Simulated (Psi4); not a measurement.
# CCSD/def2-SVPD run of SiH2SF2 (SMILES F[SiH](F)S)

What is the energy change on altering one bond length of SiH2SF2 at CCSD/def2-SVPD? 

The results are computed with Psi4 1.11.

1 further run of the same task is left out (set aside as unsound or not needed).

## (1) The system as given

SiH2SF2 has 6 atoms, charge 0, and is taken as a singlet. SMILES: `F[SiH](F)S`. The shape is that of a PBE0-D4/def2-TZVP optimisation. This is one conformer, not always the lowest.

Bond lengths: F1–Si2 1.585 Å, Si2–F3 1.585 Å, Si2–S4 2.104 Å, Si2–H5 1.470 Å, S4–H6 1.346 Å. Angles: F1–Si2–F3 105.3°, F1–Si2–S4 111.3°, F3–Si2–S4 111.3°, F1–Si2–H5 109.7°, F3–Si2–H5 109.7°, S4–Si2–H5 109.4°, Si2–S4–H6 93.3°.

## (2) A single-point energy at CCSD/def2-SVPD

Contents of f2h2ssi.in:

```
memory 1.6 GB

molecule m {
  0 1
  F     -0.73718216    -2.84158117     1.32961130
  Si     0.78102381    -0.58373640     0.07766774
  F      0.92880039    -1.25326637    -2.83780172
  S     -1.04898697     2.89619426     0.67236456
  H      3.34311449    -0.47129770     1.14479609
  H     -3.18702311     2.13293388    -0.47375434
  units bohr
  symmetry c1
  no_reorient
  no_com
}

set {
  puream true
  e_convergence 1e-09
  d_convergence 1e-08
  scf_type pk
  num_frozen_docc 12
}

result, w = energy("ccsd/def2-SVPD", return_wfn=True)
```

Command:

```console
$ psi4 f2h2ssi.in f2h2ssi.out -n 1
```

f2h2ssi.out:

```text
Psi4 1.11 release

   => Loading Basis Set <=

    Name: DEF2-SVPD
    Role: ORBITAL
    Keyword: BASIS

         ---------------------------------------------------------
                                   SCF
                              RHF Reference
                        1 Threads,   1525 MiB Core
         ---------------------------------------------------------

  ==> Geometry <==

    Molecular point group: c1
    Full point group: C1

    Geometry (in Bohr), charge = 0, multiplicity = 1:

       Center              X                  Y                   Z               Mass
    ------------   -----------------  -----------------  -----------------  -----------------
         F           -0.737182160000    -2.841581170000     1.329611300000    18.998403162730
         SI           0.781023810000    -0.583736400000     0.077667740000    27.976926534650
         F            0.928800390000    -1.253266370000    -2.837801720000    18.998403162730
         S           -1.048986970000     2.896194260000     0.672364560000    31.972071174400
         H            3.343114490000    -0.471297700000     1.144796090000     1.007825032230
         H           -3.187023110000     2.132933880000    -0.473754340000     1.007825032230

  Running in c1 symmetry.

  Rotational constants: A =      0.23274  B =      0.10873  C =      0.08296 [cm^-1]
  Rotational constants: A =   6977.24152  B =   3259.63154  C =   2487.11908 [MHz]
  Nuclear repulsion =  231.421512740928620

  Charge       = 0
  Multiplicity = 1
  Electrons    = 50
  Nalpha       = 25
  Nbeta        = 25

  ==> Algorithm <==

  SCF Algorithm Type is PK.
  DIIS enabled.
  MOM disabled.
  Fractional occupation disabled.
  Guess Type is SAD.
  Energy threshold   = 1.00e-09
  Density threshold  = 1.00e-08
  Integral threshold = 1.00e-12

  ==> Primary Basis <==

  Basis Set: DEF2-SVPD
    Blend: DEF2-SVPD
    Number of shells: 47
    Number of basis functions: 113
    Number of Cartesian functions: 121
    Spherical Harmonics?: true
    Max angular momentum: 2

  ==> Integral Setup <==

  Using in-core PK algorithm.
   Calculation information:
      Number of atoms:                   6
      Number of AO shells:              47
      Number of primitives:             83
      Number of atomic orbitals:       121
      Number of basis functions:       113

      Integral cutoff                 1.00e-12
      Number of threads:                 1

  Performing in-core PK
  Using 41492922 doubles for integral storage.
  We computed 600116 shell quartets total.
  Whereas there are 636756 unique shell quartets.

  ==> DiskJK: Disk-Based J/K Matrices <==

    J tasked:                  Yes
    K tasked:                  Yes
    wK tasked:                  No
    Memory [MiB]:             1144
    Schwarz Cutoff:          1E-12

  Minimum eigenvalue in the overlap matrix is 4.7209141833E-04.
  Reciprocal condition number of the overlap matrix is 6.2310103381E-05.
    Using symmetric orthogonalization.

  ==> Pre-Iterations <==

  SCF Guess: Superposition of Atomic Densities via on-the-fly atomic UHF (no occupation information).

   -------------------------
    Irrep   Nso     Nmo
   -------------------------
     A        113     113
   -------------------------
    Total     113     113
   -------------------------

  ==> Iterations <==

                        Total Energy        Delta E     RMS |[F,P]|

   @RHF iter SAD:  -885.65654755921526   -8.85657e+02   0.00000e+00
   @RHF iter   1:  -886.21923089991128   -5.62683e-01   3.87729e-03 DIIS/ADIIS
   @RHF iter   2:  -886.28061786782723   -6.13870e-02   2.31295e-03 DIIS/ADIIS
   @RHF iter   3:  -886.30267580118073   -2.20579e-02   2.70269e-04 DIIS/ADIIS
   @RHF iter   4:  -886.30360539882849   -9.29598e-04   8.00889e-05 DIIS
   @RHF iter   5:  -886.30370952813928   -1.04129e-04   2.27075e-05 DIIS
   @RHF iter   6:  -886.30372135891321   -1.18308e-05   4.11492e-06 DIIS
   @RHF iter   7:  -886.30372175289199   -3.93979e-07   1.05298e-06 DIIS
   @RHF iter   8:  -886.30372177374750   -2.08555e-08   2.87668e-07 DIIS
   @RHF iter   9:  -886.30372177556865   -1.82115e-09   8.26658e-08 DIIS
   @RHF iter  10:  -886.30372177574372   -1.75078e-10   1.99013e-08 DIIS
   @RHF iter  11:  -886.30372177575475   -1.10276e-11   3.84533e-09 DIIS
  Energy and wave function converged.

  ==> Post-Iterations <==

    Orbital Energies [Eh]
    ---------------------

    Doubly Occupied:

       1A    -91.951460     2A    -68.887563     3A    -26.312572
       4A    -26.312552     5A     -8.985575     6A     -6.673292
       7A     -6.672539     8A     -6.670476     9A     -6.241673
      10A     -4.354452    11A     -4.353659    12A     -4.352276
      13A     -1.604286    14A     -1.582062    15A     -1.003283
      16A     -0.807993    17A     -0.737488    18A     -0.720277
      19A     -0.708573    20A     -0.680774    21A     -0.662469
      22A     -0.617397    23A     -0.541739    24A     -0.484077
      25A     -0.413301

    Virtual:

      26A      0.075530    27A      0.093834    28A      0.102046
      29A      0.104377    30A      0.106572    31A      0.140267
      32A      0.162141    33A      0.178469    34A      0.185187
      35A      0.189370    36A      0.210105    37A      0.235879
      38A      0.251888    39A      0.259462    40A      0.278595
      41A      0.290535    42A      0.308193    43A      0.313467
      44A      0.323696    45A      0.333467    46A      0.354305
      47A      0.370896    48A      0.377409    49A      0.389543
      50A      0.404216    51A      0.412502    52A      0.431702
      53A      0.436580    54A      0.454126    55A      0.495849
      56A      0.511017    57A      0.520367    58A      0.526098
      59A      0.531291    60A      0.590808    61A      0.678428
      62A      0.703468    63A      0.744669    64A      0.761618
      65A      0.769016    66A      0.774828    67A      0.844158
      68A      0.848103    69A      0.856410    70A      0.878006
      71A      0.900886    72A      0.947667    73A      0.974395
      74A      0.999965    75A      1.019095    76A      1.021095
      77A      1.054566    78A      1.082640    79A      1.109744
      80A      1.145151    81A      1.180167    82A      1.197764
      83A      1.227903    84A      1.230197    85A      1.267725
      86A      1.320403    87A      1.357244    88A      1.474820
      89A      1.537715    90A      1.736647    91A      1.817196
      92A      1.876550    93A      1.899624    94A      1.938974
      95A      2.017543    96A      2.060519    97A      2.082611
      98A      2.094453    99A      2.103970   100A      2.371707
     101A      2.488478   102A      2.508680   103A      2.547342
     104A      3.715280   105A      3.720303   106A      3.721647
     107A      3.729212   108A      3.732367   109A      3.758902
     110A      3.759407   111A      3.776760   112A      3.935541
     113A      4.039578

    Final Occupation by Irrep:
              A
    DOCC [    25 ]
    NA   [    25 ]
    NB   [    25 ]

  @RHF Final Energy:  -886.30372177575475

   => Energetics <=

    Nuclear Repulsion Energy =            231.4215127409286197
    One-Electron Energy =               -1690.7868540738973024
    Two-Electron Energy =                 573.0616195572139304
    Total Energy =                       -886.3037217757547523

Computation Completed

Properties will be evaluated at   0.000000,   0.000000,   0.000000 [a0]

Properties computed using the SCF density matrix

 Multipole Moments:

 ------------------------------------------------------------------------------------
     Multipole            Electronic (a.u.)      Nuclear  (a.u.)        Total (a.u.)
 ------------------------------------------------------------------------------------

 L = 1.  Multiply by 2.5417464519 to convert [e a0] to [Debye]
 Dipole X            :          4.0088014           -3.9688027            0.0399987
 Dipole Y            :         -2.6610769            2.9748069            0.3137300
 Dipole Z            :          1.1929586           -1.0574907            0.1354679
 Magnitude           :                                                    0.3440610

 ------------------------------------------------------------------------------------

	total time  =          6 seconds =       0.10 minutes
 MINTS: Wrapper to libmints.

   Calculation information:
      Number of threads:                 1
      Number of atoms:                   6
      Number of AO shells:              47
      Number of SO shells:              47
      Number of primitives:             83
      Number of atomic orbitals:       121
      Number of basis functions:       113

      Number of irreps:                  1
      Integral cutoff                 1.00e-12
      Number of functions per irrep: [ 113 ]

 OEINTS: Overlap, kinetic, potential, dipole, and quadrupole integrals
         stored in file 35.

      Computing two-electron integrals...done
      Computed 19648408 non-zero two-electron integrals.
        Stored in file 33.

	Wfn Parameters:
	--------------------
	Wavefunction         = CCSD
	Number of irreps     = 1
	Number of MOs        = 113
	Number of active MOs = 101
	AO-Basis             = NONE
	Semicanonical        = false
	Reference            = RHF
	Print Level          = 1

	IRREP	# MOs	# FZDC	# DOCC	# SOCC	# VIRT	# FZVR
	-----	-----	------	------	------	------	------
	 A	   113	    12	    13	    0	    88	    0
	Transforming integrals...
	IWL integrals will be deleted.
	(OO|OO)...
	Presorting SO-basis two-electron integrals.
	Sorting File: SO Ints (nn|nn) nbuckets = 1
	Constructing frozen core operators
	Starting first half-transformation.
	Sorting half-transformed integrals.
	First half integral transformation complete.
	Starting second half-transformation.
	Two-electron integral transformation complete.
	(OO|OV)...
	Starting second half-transformation.
	Two-electron integral transformation complete.
	(OO|VV)...
	Starting second half-transformation.
	Two-electron integral transformation complete.
	(OV|OO)...
	Starting first half-transformation.
	Sorting half-transformed integrals.
	First half integral transformation complete.
	Starting second half-transformation.
	Two-electron integral transformation complete.
	(OV|OV)...
	Starting second half-transformation.
	Two-electron integral transformation complete.
	(OV|VV)...
	Starting second half-transformation.
	Two-electron integral transformation complete.
	(VV|OO)...
	Starting first half-transformation.
	Sorting half-transformed integrals.
	First half integral transformation complete.
	Starting second half-transformation.
	Two-electron integral transformation complete.
	(VV|OV)...
	Starting second half-transformation.
	Two-electron integral transformation complete.
	(VV|VV)...
	Starting second half-transformation.
	Two-electron integral transformation complete.
	Frozen core energy     =   -994.08017996496312

	Size of irrep 0 of <ab|cd> integrals:     59.970 (MW) /    479.756 (MB)
	Total:                                    59.970 (MW) /    479.756 (MB)

	Size of irrep 0 of <ia|bc> integrals:      8.859 (MW) /     70.873 (MB)
	Total:                                     8.859 (MW) /     70.873 (MB)

	Size of irrep 0 of tijab amplitudes:       1.309 (MW) /     10.470 (MB)
	Total:                                     1.309 (MW) /     10.470 (MB)

	Nuclear Rep. energy          =    231.42151274092862
	SCF energy                   =   -886.30372177575475
	One-electron energy          =   -226.16267066100161
	Two-electron energy          =    102.51761610928486
	Reference energy             =   -886.30372177575123

	total time  =         17 seconds =       0.28 minutes
            **************************
            *                        *
            *        CCENERGY        *
            *                        *
            **************************

    Nuclear Rep. energy (wfn)     =  231.421512740928620
    SCF energy          (wfn)     = -886.303721775754752
    Reference energy    (file100) = -886.303721775751228

    Input parameters:
    -----------------
    Wave function   =     CCSD
    Reference wfn   =     RHF
    Brueckner       =     No
    Memory (Mbytes) =     1600.0
    Maxiter         =     50
    R_Convergence   =     1.0e-07
    E_Convergence   =     1.0e-09
    Restart         =     Yes
    DIIS            =     Yes
    AO Basis        =     NONE
    ABCD            =     NEW
    Cache Level     =     2
    Cache Type      =     LOW
    Print Level     =     1
    Num. of threads =     1
    # Amps to Print =     10
    Print MP2 Amps? =     No
    Analyze T2 Amps =     No
    Print Pair Ener =     No
    Local CC        =     No
    SCS-MP2         =     False
    SCSN-MP2        =     False
    SCS-CCSD        =     False

MP2 correlation energy -0.6278179741712805
                Solving CC Amplitude Equations
                ------------------------------
  Iter             Energy              RMS        T1Diag      D1Diag    New D1Diag    D2Diag
  ----     ---------------------    ---------   ----------  ----------  ----------   --------
     0        -0.627817974171280    0.000e+00    0.000000    0.000000    0.000000    0.127992
     1        -0.637571389667753    7.792e-02    0.011352    0.027953    0.027953    0.141245
     2        -0.652235368415284    2.561e-02    0.011027    0.026160    0.026160    0.146539
     3        -0.655899489987516    1.115e-02    0.012942    0.031146    0.031146    0.149669
     4        -0.655806401351340    2.077e-03    0.013236    0.031857    0.031857    0.149984
     5        -0.655789459982465    8.139e-04    0.013334    0.032152    0.032152    0.150064
     6        -0.655796627272692    2.403e-04    0.013365    0.032238    0.032238    0.150077
     7        -0.655792864539293    8.459e-05    0.013371    0.032254    0.032254    0.150074
     8        -0.655791348193731    2.619e-05    0.013372    0.032255    0.032255    0.150073
     9        -0.655791952055979    8.628e-06    0.013372    0.032255    0.032255    0.150073
    10        -0.655791765039367    3.302e-06    0.013372    0.032254    0.032254    0.150072
    11        -0.655791755105028    1.046e-06    0.013372    0.032254    0.032254    0.150072
    12        -0.655791722821548    3.905e-07    0.013372    0.032254    0.032254    0.150072
    13        -0.655791717103658    1.616e-07    0.013372    0.032254    0.032254    0.150072
    14        -0.655791714177249    4.962e-08    0.013372    0.032254    0.032254    0.150072
    15        -0.655791713696226    2.014e-08    0.013372    0.032254    0.032254    0.150072
    16        -0.655791714034766    6.983e-09    0.013372    0.032254    0.032254    0.150072

    Iterations converged.

    Largest TIA Amplitudes:
              8   5        -0.0152973065
              5   7         0.0141911412
              6  20        -0.0140313763
              6  10         0.0134566158
              7  14         0.0125265325
              4   5         0.0117202874
              5  10         0.0109214753
              6   9        -0.0102774714
              8   4        -0.0102512109
              5  25        -0.0099995394

    Largest TIjAb Amplitudes:
     11  11  11  11        -0.0195727465
     12  12  50  50        -0.0186393510
     12  12  12  12        -0.0170990197
     12  12  14  14        -0.0154769194
     11  11  10  10        -0.0150459721
     11  11  10  11        -0.0138387365
     11  11  11  10        -0.0138387365
     10  10   9   9        -0.0130102923
     12  12   5  14        -0.0129600761
     12  12  14   5        -0.0129600761

    SCF energy       (wfn)                    = -886.303721775754752
    Reference energy (file100)                = -886.303721775751228

    Opposite-spin MP2 correlation energy      =   -0.462834973841116
    Same-spin MP2 correlation energy          =   -0.164983000330165
    Singles MP2 correlation energy            =   -0.000000000000000
    MP2 correlation energy                    =   -0.627817974171280
      * MP2 total energy                      = -886.931539749922536

    Opposite-spin CCSD correlation energy     =   -0.505890487124845
    Same-spin CCSD correlation energy         =   -0.149901226909922
    Singles CCSD correlation energy           =    0.000000000000000
    CCSD correlation energy                   =   -0.655791714034766
      * CCSD total energy                     = -886.959513489785991

    Psi4 run time: 0:01:17.16
```

Run time: 79 s. Hardware: 1 thread of Intel Xeon Platinum 8488C (Sapphire Rapids), shared host; peak memory 1.2 GiB.

(Part 1 of 2 ends here.)
